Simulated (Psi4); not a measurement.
**CH5BN2 (SMILES NC1BN1) at B3LYP/6-31G(d) (spherical functions)**

What is the energy change on altering one bond length of CH5BN2 at B3LYP/6-31G* (spherical functions)? 

The calculation is run with Psi4 1.11.

2 further runs of the same task are left out: 2 that didn't finish. Runs told in other sessions of the task aren't counted.

**1. The structure to begin with**

CH5BN2: 9 atoms, total charge 0, spin state singlet. As SMILES, `NC1BN1`. The coordinates come from a PBE0-D4/def2-TZVP relaxation. This is one conformer, not always the lowest.

Bond lengths: N1–C2 1.431 Å, C2–B3 1.561 Å, C2–N4 1.467 Å, B3–N4 1.341 Å, N1–H5 1.010 Å, N1–H6 1.010 Å, C2–H7 1.092 Å, B3–H8 1.184 Å, N4–H9 1.004 Å. Some angles: N1–C2–B3 121.1°, N1–C2–N4 117.3°, B3–C2–N4 52.5°, C2–B3–N4 60.2°, C2–N4–B3 67.4°, N1–C2–H7 115.1°, B3–C2–H7 121.0°, N4–C2–H7 113.6°, C2–N1–H5 112.4°, C2–N1–H6 112.7°.

**2. Energy and forces at B3LYP/6-31G(d) (spherical functions)**

Input file job.dat:

```
memory 2.2 GB

molecule system {
  N
  C 1 1.431465
  B 2 1.560899 1 121.14361
  N 3 1.341366 2 60.15119 1 102.25478
  H 1 1.009819 2 112.44766 4 121.88666
  H 1 1.010229 5 108.53045 2 -125.36534
  H 2 1.091739 1 115.08833 5 -100.3457
  H 3 1.184465 4 144.91064 2 176.40044
  H 4 1.003753 3 156.37523 8 11.59516
  units angstrom
  symmetry c1
}

set basis 6-31G*
set puream true
set e_convergence 1e-09
set d_convergence 1e-08
set scf_type pk
set dft_radial_points 99
set dft_spherical_points 590

result, w = gradient("b3lyp", return_wfn=True)
oeprop(w, "DIPOLE", "LOWDIN_CHARGES", "MAYER_INDICES", title="B3LYP")
```

Launch:

```bash
$ psi4 -i job.dat -o job.out -n 1
```

job.out:

```text
[...]
  Running in c1 symmetry.
[...]
  Nuclear repulsion =  109.448329653300206
[...]
  Multiplicity = 1
[...]
  Nalpha       = 15
  Nbeta        = 15
[...]
    Number of basis functions: 66
[...]
   @RKS iter   1:  -175.07647977317251   -3.47678e-02   1.29391e-02 DIIS/ADIIS
[...]
   @RKS iter  12:  -175.42484111949418   -1.50635e-12   3.52004e-09 DIIS
[...]
    Orbital Energies [Eh]
    ---------------------
    Doubly Occupied:
       1A    -14.321704     2A    -14.296854     3A    -10.211325
       4A     -6.737536     5A     -0.925124     6A     -0.845588
       7A     -0.631800     8A     -0.540826     9A     -0.481173
      10A     -0.451104    11A     -0.431092    12A     -0.354597
      13A     -0.281616    14A     -0.264146    15A     -0.227245
[...]
  @RKS Final Energy:  -175.42484111949418
   => Energetics <=
    Nuclear Repulsion Energy =            109.4483296533002061
    One-Electron Energy =                -453.0512863372032371
    Two-Electron Energy =                 188.6137108434125196
    DFT Exchange-Correlation Energy =     -20.4355952790036817
    Empirical Dispersion Energy =           0.0000000000000000
    VV10 Nonlocal Energy =                  0.0000000000000000
    Total Energy =                       -175.4248411194941752
[...]
  -Total Gradient:
     Atom            X                  Y                   Z
    ------   -----------------  -----------------  -----------------
       1       -0.004769437197     0.002678143441     0.003837325437
       2        0.005041160457    -0.003817375937    -0.000393019336
       3        0.004539672308     0.006801209807    -0.002628750962
       4       -0.005321511234     0.001182690109    -0.003845985424
       5        0.004206262200     0.001327853774     0.001811384742
       6        0.000544179511    -0.004592385400     0.002308345755
       7        0.000595798474    -0.002900177980    -0.001063185837
       8        0.000293403850     0.000440219464    -0.000277609393
       9       -0.005128402929    -0.001120411021     0.000252904424
[...]
 Multipole Moments:
 ------------------------------------------------------------------------------------
     Multipole            Electronic (a.u.)      Nuclear  (a.u.)        Total (a.u.)
 ------------------------------------------------------------------------------------
 L = 1.  Multiply by 2.5417464519 to convert [e a0] to [Debye]
 Dipole X            :          0.5898091           -0.5549484            0.0348607
 Dipole Y            :         -1.1909280            1.6361283            0.4452003
 Dipole Z            :          1.6523910           -1.7305423           -0.0781513
 Magnitude           :                                                    0.4533500
[...]
```

Wall time 19 s (1 thread of Intel Xeon Platinum 8124M at 3.00GHz (Skylake/Cascade Lake), shared host); peak memory 1.2 GiB.

**3. The distorted shape**

Input file ch5bn2.py:

```python
import psi4

psi4.set_memory(2200000000)
psi4.set_num_threads(1)
psi4.core.set_output_file('run.log', False)

m = psi4.geometry("""
0 1
N      0.362742     0.999938    -0.565059
C     -0.144358    -0.271662    -0.146759
B      0.811042    -1.388562     0.378741
N      0.089342    -0.664362     1.247041
H      1.003842     0.922938    -1.341459
H     -0.589900     1.842600    -0.892400
H     -1.146558    -0.511662    -0.507159
H      1.634042    -2.233462     0.270241
H     -0.172958    -0.297662     2.143841
units angstrom
symmetry c1
""")

options = {'puream': True, 'e_convergence': 1e-09, 'd_convergence': 1e-08, 'scf_type': 'pk', 'dft_radial_points': 99, 'dft_spherical_points': 590}
psi4.set_options(options)

E, wfn = psi4.gradient("b3lyp/6-31G*", return_wfn=True)
psi4.oeprop(wfn, "QUADRUPOLE", "WIBERG_LOWDIN_INDICES", "LOWDIN_CHARGES", title="B3LYP")
print('gradient / Eh bohr^-1')
print(E.np.round(6))
print(f'energy = {wfn.energy():.10f} Eh')
for k, v in sorted(psi4.core.scalar_variables().items()):
    print(f'{k:45s} {v:18.10f}')
```

Launch:

```bash
$ python ch5bn2.py
```

run.log, cut to the lines that bear on the results:

```text
[...]
  Running in c1 symmetry.
[...]
  Nuclear repulsion =  108.231898851489916
[...]
  Multiplicity = 1
[...]
  Nalpha       = 15
  Nbeta        = 15
[...]
    Number of basis functions: 66
[...]
   @RKS iter   1:  -175.01332646750279   -9.65328e-02   1.30685e-02 ADIIS/DIIS
[...]
   @RKS iter  12:  -175.38597370815904   -1.93268e-12   4.73379e-09 DIIS
[...]
    Orbital Energies [Eh]
    ---------------------
    Doubly Occupied:
       1A    -14.324899     2A    -14.322090     3A    -10.214469
       4A     -6.741205     5A     -0.925591     6A     -0.827216
       7A     -0.629770     8A     -0.541808     9A     -0.456895
      10A     -0.435324    11A     -0.426071    12A     -0.356395
      13A     -0.282285    14A     -0.264785    15A     -0.226362
[...]
  @RKS Final Energy:  -175.38597370815904
   => Energetics <=
    Nuclear Repulsion Energy =            108.2318988514899161
    One-Electron Energy =                -450.6495316814757075
    Two-Electron Energy =                 187.3861108345903688
    DFT Exchange-Correlation Energy =     -20.3544517127636269
    Empirical Dispersion Energy =           0.0000000000000000
    VV10 Nonlocal Energy =                  0.0000000000000000
    Total Energy =                       -175.3859737081590424
[...]
  -Total Gradient:
     Atom            X                  Y                   Z
    ------   -----------------  -----------------  -----------------
       1        0.064508482541    -0.066273057668     0.008826934349
       2        0.009863131603    -0.002011762343     0.008934686046
       3       -0.007860699767     0.005807205276     0.001999181202
       4        0.000792151465     0.000040397906    -0.005813052038
       5        0.003189816270    -0.003468557474     0.009833575461
       6       -0.073965885921     0.066511639959    -0.019999374333
       7        0.001919218285     0.001056140993     0.000771065273
       8       -0.000306023894     0.000383687117     0.000102001422
       9        0.001858755262    -0.002046252327    -0.004652804786
[...]
 Multipole Moments:
 ------------------------------------------------------------------------------------
[...]
```

On the terminal:

```text
gradient / Eh bohr^-1
[[ 6.4508e-02 -6.6273e-02  8.8270e-03]
 [ 9.8630e-03 -2.0120e-03  8.9350e-03]
 [-7.8610e-03  5.8070e-03  1.9990e-03]
 [ 7.9200e-04  4.0000e-05 -5.8130e-03]
 [ 3.1900e-03 -3.4690e-03  9.8340e-03]
 [-7.3966e-02  6.6512e-02 -1.9999e-02]
 [ 1.9190e-03  1.0560e-03  7.7100e-04]
 [-3.0600e-04  3.8400e-04  1.0200e-04]
 [ 1.8590e-03 -2.0460e-03 -4.6530e-03]]
energy = -175.3859737082 Eh
CURRENT ENERGY                                   -175.3859737082
CURRENT REFERENCE ENERGY                         -175.3859737082
DD SOLVATION ENERGY                                 0.0000000000
DFT FUNCTIONAL TOTAL ENERGY                      -175.3859737082
DFT TOTAL ENERGY                                 -175.3859737082
DFT VV10 ENERGY                                     0.0000000000
DFT XC ENERGY                                     -20.3544517128
GRID ELECTRONS ALPHA                               14.9999999816
GRID ELECTRONS BETA                                14.9999999816
GRID ELECTRONS TOTAL                               29.9999999632
NUCLEAR REPULSION ENERGY                          108.2318988515
ONE-ELECTRON ENERGY                              -450.6495316815
PCM POLARIZATION ENERGY                             0.0000000000
PE ENERGY                                           0.0000000000
SCF ITERATION ENERGY                             -175.3859737082
SCF ITERATIONS                                     12.0000000000
SCF TOTAL ENERGY                                 -175.3859737082
TWO-ELECTRON ENERGY                               187.3861108346
XC GRID RADIAL POINTS                              99.0000000000
XC GRID SPHERICAL POINTS                          590.0000000000
XC GRID TOTAL POINTS                           496369.0000000000
```

Wall time 19 s (1 thread of Intel Xeon Platinum 8124M at 3.00GHz (Skylake/Cascade Lake), shared host); peak memory 1.1 GiB.

**4. Outcome**

At B3LYP/6-31G* (spherical functions):

| quantity | value |
| --- | --- |
| first shape: total energy | -175.42484 Eh |
| first shape: dipole moment | 1.15 D |
| first shape: HOMO energy | -6.18 eV |
| first shape: LUMO energy | 0.69 eV |
| first shape: HOMO–LUMO gap | 6.88 eV |
| first shape: largest force on an atom | 0.442 eV/Å |
| distorted shape: total energy | -175.38597 Eh |
| distorted shape: dipole moment | 0.99 D |
| distorted shape: HOMO energy | -6.16 eV |
| distorted shape: LUMO energy | 0.31 eV |
| distorted shape: HOMO–LUMO gap | 6.47 eV |
| distorted shape: largest force on an atom | 5.217 eV/Å |
| energy change with the N1–H6 bond stretched from 1.010 to 1.313 Å | 1.058 eV |

With the N1–H6 bond stretched from 1.010 to 1.313 Å the energy rises by 1.06 eV (24 kcal/mol). The first shape isn't relaxed at this level, so the change isn't measured from a minimum. The largest force (first shape) is 0.44 eV/Å: the shape isn't a stationary point for this species at this level.
